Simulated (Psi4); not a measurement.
# SiF4 (silicon tetrafluoride): B3LYP/6-31G(d) (Cartesian functions)

Aim: the vertical electron affinity of SiF4 (silicon tetrafluoride) at B3LYP/6-31G* (Cartesian functions), from 2 runs. Input form: a Python script.

Program for the calculation: Psi4 1.11.

6 further runs of the same task are left out: 4 that didn't finish, 2 set aside as unsound or not needed. Runs told in other sessions of the task aren't counted.

### 1 The molecule

The species is SiF4 (5 atoms), meant as a singlet with charge 0. As SMILES, `F[Si](F)(F)F`. The shape is that of a PBE0-D4/def2-TZVP optimisation.

Bond lengths: F1–Si2 1.562 Å, Si2–F3 1.562 Å, Si2–F4 1.562 Å, Si2–F5 1.562 Å. Angles: F1–Si2–F3 109.5°, F1–Si2–F4 109.5°, F1–Si2–F5 109.5°, F3–Si2–F4 109.5°, F3–Si2–F5 109.5°, F4–Si2–F5 109.5°.

### 2 Energy and forces at B3LYP/6-31G(d) (Cartesian functions)

Contents of run.py:

```python
import psi4

psi4.set_memory('2200 MB')
psi4.set_num_threads(1)
psi4.core.set_output_file('psi4.out', False)

geom = psi4.geometry("""
0 1
F      0.27060878    -1.49653081     2.52932283
Si     0.00000000     0.00000000     0.00000000
F     -1.97873223     2.16264037     0.34345772
F     -0.90183400    -1.82889584    -2.13357638
F      2.60995744     1.16278628    -0.73920417
units au
symmetry c1
""")

psi4.set_options({
    'reference': 'rks',
    'puream': False,
    'e_convergence': 1e-09,
    'd_convergence': 1e-08,
    'scf_type': 'pk',
    'dft_radial_points': 99,
    'dft_spherical_points': 590,
})

energy_value, wavefunction = psi4.gradient('b3lyp/6-31G*', molecule=geom, return_wfn=True)
psi4.oeprop(wavefunction, 'WIBERG_LOWDIN_INDICES', 'MAYER_INDICES', 'DIPOLE')
print('gradient / Eh bohr^-1')
print(energy_value.np.round(6))
print(f'energy = {wavefunction.energy():.10f} Eh')
```

The run is started by

```bash
python run.py
```

psi4.out:

```text
[...]
  Running in c1 symmetry.
[...]
  Nuclear repulsion =  271.610939672797542
[...]
  Multiplicity = 1
[...]
  Nalpha       = 25
  Nbeta        = 25
[...]
    Number of basis functions: 79
[...]
   @RKS iter   1:  -688.97833153503530   -4.13134e-01   8.37065e-03 DIIS/ADIIS
[...]
   @RKS iter   9:  -689.10754473566328   -2.16005e-12   1.09791e-09 DIIS
[...]
    Orbital Energies [Eh]
    ---------------------
    Doubly Occupied:
       1A    -66.284069     2A    -24.733971     3A    -24.733969
       4A    -24.733969     5A    -24.733965     6A     -5.420621
       7A     -3.780358     8A     -3.780358     9A     -3.780358
      10A     -1.258627    11A     -1.221750    12A     -1.221747
      13A     -1.221746    14A     -0.611858    15A     -0.540075
      16A     -0.540074    17A     -0.540073    18A     -0.482087
      19A     -0.482085    20A     -0.476002    21A     -0.476001
      22A     -0.476001    23A     -0.438656    24A     -0.438655
      25A     -0.438655
[...]
  @RKS Final Energy:  -689.10754473566328
   => Energetics <=
    Nuclear Repulsion Energy =            271.6109396727975422
    One-Electron Energy =               -1499.3397201735515409
    Two-Electron Energy =                 589.5150274612194607
    DFT Exchange-Correlation Energy =     -50.8937916961286803
    Empirical Dispersion Energy =           0.0000000000000000
    VV10 Nonlocal Energy =                  0.0000000000000000
    Total Energy =                       -689.1075447356632822
[...]
  -Total Gradient:
     Atom            X                  Y                   Z
    ------   -----------------  -----------------  -----------------
       1       -0.001433192493     0.007780334583    -0.013103359069
       2       -0.000001688797    -0.000005348206     0.000000897332
       3        0.010299871072    -0.011217159976    -0.001782744413
       4        0.004695643974     0.009537322182     0.011089851456
       5       -0.013531013772    -0.005995253138     0.003829813557
[...]
 Multipole Moments:
 ------------------------------------------------------------------------------------
     Multipole            Electronic (a.u.)      Nuclear  (a.u.)        Total (a.u.)
 ------------------------------------------------------------------------------------
 L = 1.  Multiply by 2.5417464519 to convert [e a0] to [Debye]
 Dipole X            :         -0.0000043            0.0000000           -0.0000043
 Dipole Y            :         -0.0000108           -0.0000000           -0.0000108
 Dipole Z            :          0.0000002           -0.0000000            0.0000002
 Magnitude           :                                                    0.0000116
[...]
```

The script printed:

```text
gradient / Eh bohr^-1
[[-1.4330e-03  7.7800e-03 -1.3103e-02]
 [-2.0000e-06 -5.0000e-06  1.0000e-06]
 [ 1.0300e-02 -1.1217e-02 -1.7830e-03]
 [ 4.6960e-03  9.5370e-03  1.1090e-02]
 [-1.3531e-02 -5.9950e-03  3.8300e-03]]
energy = -689.1075447357 Eh
```

It took 14 s on 1 thread of Intel Xeon Platinum 8375C at 2.90GHz (Ice Lake), shared host; peak memory 0.82 GiB.

### 3 The doublet anion: the energy at UB3LYP/6-31G(d) (Cartesian functions)

Contents of f4si.xyz:

```xyz
5
F4Si
F      0.143200    -0.791930     1.338460
Si     0.000000     0.000000     0.000000
F     -1.047100     1.144420     0.181750
F     -0.477230    -0.967810    -1.129040
F      1.381130     0.615320    -0.391170
```

Contents of run.py:

```python
import psi4

psi4.set_memory('2200 MB')
psi4.set_num_threads(1)
psi4.core.set_output_file('psi4.out', False)

with open('f4si.xyz') as f:
    atoms = ''.join(f.readlines()[2:])
mol = psi4.geometry('-1 2\n' + atoms + 'symmetry c1\nno_reorient\nno_com')

psi4.set_options({
    'basis': '6-31G*',
    'reference': 'uks',
    'puream': False,
    'e_convergence': 1e-09,
    'd_convergence': 1e-08,
    'scf_type': 'pk',
    'dft_radial_points': 99,
    'dft_spherical_points': 590,
    'maxiter': 100,
})

result, w = psi4.energy("B3LYP", return_wfn=True)
psi4.oeprop(w, "QUADRUPOLE", "MAYER_INDICES", "WIBERG_LOWDIN_INDICES")
print('E =', round(result, 9))
for k, v in sorted(psi4.core.scalar_variables().items()):
    print(f'{k:45s} {v:18.10f}')
```

The run is started by

```bash
python run.py
```

psi4.out:

```text
[...]
  Running in c1 symmetry.
[...]
  Nuclear repulsion =  271.610939525492370
[...]
  Multiplicity = 2
[...]
  Nalpha       = 26
  Nbeta        = 25
[...]
    Number of basis functions: 79
[...]
   @UKS iter   1:  -688.80446026405446   -2.39262e-01   9.87629e-03 ADIIS/DIIS
[...]
   @UKS iter  10:  -689.00603324918632   -1.20508e-11   5.79384e-09 DIIS
[...]
   @S^2 Observed:                7.506405786E-01
[...]
    Orbital Energies [Eh]
    ---------------------
    Alpha Occupied:
       1A    -66.001326     2A    -24.475097     3A    -24.475095
       4A    -24.475095     5A    -24.475092     6A     -5.139674
       7A     -3.498869     8A     -3.498869     9A     -3.498869
      10A     -1.004906    11A     -0.969890    12A     -0.969887
      13A     -0.969887    14A     -0.364960    15A     -0.292912
      16A     -0.292911    17A     -0.292911    18A     -0.231659
      19A     -0.231657    20A     -0.229822    21A     -0.229821
      22A     -0.229821    23A     -0.188987    24A     -0.188986
      25A     -0.188985    26A      0.186953
    Alpha Virtual:
[...]
  @UKS Final Energy:  -689.00603324918632
   => Energetics <=
    Nuclear Repulsion Energy =            271.6109395254923697
    One-Electron Energy =               -1512.1110713831860721
    Two-Electron Energy =                 602.6252785636498857
    DFT Exchange-Correlation Energy =     -51.1311799551424357
    Empirical Dispersion Energy =           0.0000000000000000
    VV10 Nonlocal Energy =                  0.0000000000000000
    Total Energy =                       -689.0060332491863164
  UHF NO Occupations:
  HONO-2 :   24  A 1.9999095
  HONO-1 :   25  A 1.9999095
[...]
 Multipole Moments:
 ------------------------------------------------------------------------------------
     Multipole            Electronic (a.u.)      Nuclear  (a.u.)        Total (a.u.)
 ------------------------------------------------------------------------------------
 L = 1.  Multiply by 2.5417464519 to convert [e a0] to [Debye]
 Dipole X            :         -0.0000084            0.0000000           -0.0000084
 Dipole Y            :         -0.0000145           -0.0000000           -0.0000145
 Dipole Z            :          0.0000035           -0.0000000            0.0000035
 Magnitude           :                                                    0.0000172
 L = 2.  Multiply by 1.3450342976 to convert [e a0^2] to [Debye ang]
 Quadrupole XX       :       -133.5975334          104.5241348          -29.0733986
 Quadrupole XY       :          0.0007198           -0.0006968            0.0000230
[...]
```

The script printed:

```text
E = -689.006033249
CURRENT ENERGY                                   -689.0060332492
CURRENT REFERENCE ENERGY                         -689.0060332492
DD SOLVATION ENERGY                                 0.0000000000
DFT FUNCTIONAL TOTAL ENERGY                      -689.0060332492
DFT TOTAL ENERGY                                 -689.0060332492
DFT VV10 ENERGY                                     0.0000000000
DFT XC ENERGY                                     -51.1311799551
GRID ELECTRONS ALPHA                               25.9999994413
GRID ELECTRONS BETA                                24.9999994087
GRID ELECTRONS TOTAL                               50.9999988500
NUCLEAR REPULSION ENERGY                          271.6109395255
ONE-ELECTRON ENERGY                             -1512.1110713832
PCM POLARIZATION ENERGY                             0.0000000000
PE ENERGY                                           0.0000000000
SCF ITERATION ENERGY                             -689.0060332492
SCF ITERATIONS                                     10.0000000000
SCF TOTAL ENERGY                                 -689.0060332492
TWO-ELECTRON ENERGY                               602.6252785636
XC GRID RADIAL POINTS                              99.0000000000
XC GRID SPHERICAL POINTS                          590.0000000000
XC GRID TOTAL POINTS                           281762.0000000000
```

Run time: 17 s. Hardware: 1 thread of Intel Xeon Platinum 8375C at 2.90GHz (Ice Lake), shared host; peak memory 0.82 GiB.

### 4 Outcome

At B3LYP/6-31G* (Cartesian functions):

| quantity | value |
| --- | --- |
| singlet SiF4: total energy | -689.10754 Eh |
| singlet SiF4: dipole moment | 0.00 D |
| singlet SiF4: HOMO energy | -11.94 eV |
| singlet SiF4: LUMO energy | 0.38 eV |
| singlet SiF4: HOMO–LUMO gap | 12.32 eV |
| singlet SiF4: largest force on an atom | 0.790 eV/Å |
| doublet anion: total energy | -689.00603 Eh |
| doublet anion: HOMO energy (highest over α and β) | 5.09 eV |
| doublet anion: LUMO energy (lowest over α and β) | 6.81 eV |
| doublet anion: ⟨S²⟩ | 0.751 |
| vertical electron affinity (to the doublet anion) | -2.762 eV |

In words: The anion lies 2.76 eV (267 kJ/mol) above the neutral: the electron isn't bound at this level, and such a value depends on the basis. Without diffuse functions anions come out too high. The largest force (singlet SiF4) is 0.79 eV/Å: the shape isn't a stationary point for this species at this level. The HOMO (doublet anion) lies at positive energy, 5.09 eV, from the functional's self-interaction, a short basis or an electron that isn't bound; only total energies against the neutral tell.
